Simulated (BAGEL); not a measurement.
# SiF4 (silicon tetrafluoride) at HF/STO-3G (density fitting with cc-pvqz-jkfit)

What is the vertical electron affinity of SiF4 (silicon tetrafluoride) at HF/STO-3G (density fitting with cc-pvqz-jkfit)? 

The calculation is run with BAGEL 1.2.2.

6 further runs of the same task are left out: 2 that didn't finish, 4 set aside as unsound or not needed.

**1. The molecule**

The species is SiF4 (5 atoms), meant as a singlet with charge 0. As SMILES, `F[Si](F)(F)F`. The shape is that of a PBE0-D4/def2-TZVP optimisation.

Bond lengths: F1–Si2 1.562 Å, Si2–F3 1.562 Å, Si2–F4 1.562 Å, Si2–F5 1.562 Å. Angles: F1–Si2–F3 109.5°, F1–Si2–F4 109.5°, F1–Si2–F5 109.5°, F3–Si2–F4 109.5°, F3–Si2–F5 109.5°, F4–Si2–F5 109.5°.

**2. The energy at HF/STO-3G (density fitting with cc-pvqz-jkfit)**

job.json

```json
{ "bagel" : [

{
  "title" : "molecule",
  "basis" : "sto-3g",
  "df_basis" : "cc-pvqz-jkfit",
  "angstrom" : true,
  "geometry" : [
    { "atom" : "F", "xyz" : [       0.143200,      -0.791930,       1.338460 ] },
    { "atom" : "Si", "xyz" : [       0.000000,       0.000000,       0.000000 ] },
    { "atom" : "F", "xyz" : [      -1.047100,       1.144420,       0.181750 ] },
    { "atom" : "F", "xyz" : [      -0.477230,      -0.967810,      -1.129040 ] },
    { "atom" : "F", "xyz" : [       1.381130,       0.615320,      -0.391170 ] }
  ]
},

{
  "title" : "hf"
},

{
  "title" : "print",
  "file" : "orbitals.molden",
  "orbitals" : true
}

]}
```

The run is started by

```console
$ BAGEL_NUM_THREADS=1 BAGEL job.json > job.out
```

What it wrote:

```text
* using 1 threads per process

  ===============================================================
  ===============================================================

  *** Geometry ***

  { "atom" : "F", "xyz" : [      0.270609,     -1.496531,      2.529323 ] },
  { "atom" : "Si", "xyz" : [      0.000000,      0.000000,      0.000000 ] },
  { "atom" : "F", "xyz" : [     -1.978732,      2.162640,      0.343458 ] },
  { "atom" : "F", "xyz" : [     -0.901834,     -1.828896,     -2.133576 ] },
  { "atom" : "F", "xyz" : [      2.609957,      1.162786,     -0.739204 ] },

  Number of auxiliary basis functions:      572

  Since a DF basis is specified, we compute 2- and 3-index integrals:
    o Being stored without compression. Storage requirement is 0.004 GB

  Number of basis functions:       29
  Number of electrons      :       50

    * METHOD: MOLECULE                             0.23

  *** RHF ***

  === Nuclear Repulsion ===
   271.6109395255

      * DIIS with orbital gradients will be used.

  === RHF iteration (sto-3g) ===
      0       -677.71943978          0.01955221           0.03
      1       -677.84278574          0.00270189           0.03
      2       -677.84520606          0.00075251           0.03
      3       -677.84556871          0.00011653           0.03
      4       -677.84557728          0.00000958           0.03
      5       -677.84557731          0.00000040           0.03
      6       -677.84557731          0.00000003           0.03
      7       -677.84557731          0.00000001           0.03
    * SCF iteration converged.

    * Permanent dipole moment:
           (   -0.000000,    -0.000001,     0.000000) a.u.

    * METHOD: HF                                   0.30

    * METHOD: PRINT                                0.00

  ===============================================================
```

Run time: 0.66 s. Hardware: 1 thread of Arm Neoverse V1, shared host.

**3. The doublet anion**

input.json

```json
{ "bagel" : [

{
  "title" : "molecule",
  "basis" : "sto-3g",
  "df_basis" : "cc-pvqz-jkfit",
  "angstrom" : "true",
  "geometry" : [
    { "atom" : "F", "xyz" : [    0.143200,   -0.791930,    1.338460 ] },
    { "atom" : "Si", "xyz" : [    0.000000,    0.000000,    0.000000 ] },
    { "atom" : "F", "xyz" : [   -1.047100,    1.144420,    0.181750 ] },
    { "atom" : "F", "xyz" : [   -0.477230,   -0.967810,   -1.129040 ] },
    { "atom" : "F", "xyz" : [    1.381130,    0.615320,   -0.391170 ] }
  ]
},
{
  "title" : "uhf",
  "charge" : -1,
  "nopen" : 1
},
{
  "title" : "print",
  "file" : "orbitals.molden",
  "orbitals" : "true"
}

]}
```

The run is started by

```console
$ BAGEL_NUM_THREADS=1 BAGEL input.json > input.out
```

What it wrote:

```text
* using 1 threads per process

  ===============================================================
  ===============================================================

  *** Geometry ***

  { "atom" : "F", "xyz" : [      0.270609,     -1.496531,      2.529323 ] },
  { "atom" : "Si", "xyz" : [      0.000000,      0.000000,      0.000000 ] },
  { "atom" : "F", "xyz" : [     -1.978732,      2.162640,      0.343458 ] },
  { "atom" : "F", "xyz" : [     -0.901834,     -1.828896,     -2.133576 ] },
  { "atom" : "F", "xyz" : [      2.609957,      1.162786,     -0.739204 ] },

  Number of auxiliary basis functions:      572

  Since a DF basis is specified, we compute 2- and 3-index integrals:
    o Being stored without compression. Storage requirement is 0.004 GB

  Number of basis functions:       29
  Number of electrons      :       50

    * METHOD: MOLECULE                             0.23

  *** Open-shell HF ***

  === Nuclear Repulsion ===
   271.6109395255

      * DIIS with orbital gradients will be used.

  === UHF iteration (sto-3g) ===
      0       -677.32656964          0.03097802           0.06
      1       -677.40719779          0.00302541           0.06
      2       -677.40897651          0.00087474           0.06
      3       -677.40941861          0.00034548           0.06
      4       -677.40952136          0.00006180           0.06
      5       -677.40952526          0.00000868           0.06
      6       -677.40952535          0.00000086           0.06
      7       -677.40952535          0.00000009           0.06
      8       -677.40952535          0.00000002           0.06
      9       -677.40952535          0.00000001           0.06
    * SCF iteration converged.

    * S^2 (UHF) is 0.7656

    * Permanent dipole moment:
           (    0.000014,     0.000037,    -0.000009) a.u.

    * METHOD: UHF                                  0.64

    * METHOD: PRINT                                0.00

  ===============================================================
```

Run time: 1 s. Hardware: 1 thread of Arm Neoverse V1, shared host.

**4. Results**

At HF/STO-3G (density fitting with cc-pvqz-jkfit):

| quantity | value |
| --- | --- |
| singlet SiF4: total energy | -677.84558 Eh |
| singlet SiF4: dipole moment | 0.00 D |
| singlet SiF4: HOMO energy | -12.04 eV |
| singlet SiF4: LUMO energy | 12.13 eV |
| singlet SiF4: HOMO–LUMO gap | 24.17 eV |
| doublet anion: total energy | -677.40953 Eh |
| doublet anion: ⟨S²⟩ | 0.766 |
| vertical electron affinity (to the doublet anion) | -11.866 eV |

The anion lies 11.87 eV (1145 kJ/mol) above the neutral: the electron isn't bound at this level, and such a value depends on the basis. Without diffuse functions anions come out too high. Hartree–Fock misses the correlation that binds many anions. In a minimal basis such a difference can be off by several eV, whatever the method.
